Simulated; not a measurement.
**BaAs2Rh2: response properties**

Method: DFT PBE, scalar-relativistic, plane waves, PAW.

### 1 The structure to begin with

It takes space group I4/mmm (No. 139, tetragonal). The conventional cell has a = 4.061 Å, b = 4.061 Å, c = 13.060 Å, α = 90.00°, β = 90.00°, γ = 90.00°. Ba (site symmetry 4/mmm) has 8 As at 3.44 Å and 8 Rh at 3.85 Å as nearest neighbours. As (site symmetry 4mm) has 4 Rh at 2.45 Å and 4 Ba at 3.44 Å as nearest neighbours. Rh (site symmetry -4m2) is surrounded by 4 As at 2.45 Å.

Structure file:

```xyz
5
Lattice="-2.0306 2.0306 6.5302 2.0306 -2.0306 6.5302 2.0306 2.0306 -6.5302" Properties=species:S:1:pos:R:3 pbc="T T T"
Ba    0.0000    0.0000    0.0000
As    0.0000    0.0000    4.6333
As    0.0000    0.0000    8.4270
Rh    0.0000    2.0306    3.2651
Rh    2.0306    0.0000    3.2651
```

The structure comes from the Materials Project (structure only). Such an entry need not be the stable form.

(A quick probe on a coarse mesh, which set the mesh and smearing, is not shown.)

### 3 Relaxing cell and atoms

The input, input.yaml:

```yaml
crystal:
  lattice:
    - [-2.0306114045, 2.0306114045, 6.530150366]
    - [2.0306114045, -2.0306114045, 6.530150366]
    - [2.0306114045, 2.0306114045, -6.530150366]
  atoms:
    - { symbol: Ba, position: [0.0, 0.0, 0.0] }
    - { symbol: As, position: [0.35475917, 0.35475917, 0.0] }
    - { symbol: As, position: [0.64524083, 0.64524083, 0.0] }
    - { symbol: Rh, position: [0.75, 0.25, 0.5] }
    - { symbol: Rh, position: [0.25, 0.75, 0.5] }
basis:
  ecutwfc: 240.0
kpoints:
  mp_grid: { grid: [12, 12, 12] }
hamiltonian:
  xc: pbe
scf:
  occupations: { method: gaussian, width: 0.1 }
output:
  forces: true
  stress: true
  eigenvalues: true
relax:
  adjacent_minimum: "off"
  f_tol: 0.005
  max_steps: 80
  cell: { stress_tol: 0.05 }
```

The run is started by

```
$ dft run input.yaml --threads 1 --pin off --max-ram 2560MiB --backend cpu --events-out ev --progress --plain --runs-dir out
```

Q: Estimate wall time and peak memory on 1 thread of Intel Xeon 6975P-C (Granite Rapids), shared host.

About 6.4 min, with a peak of 0.63 GiB.
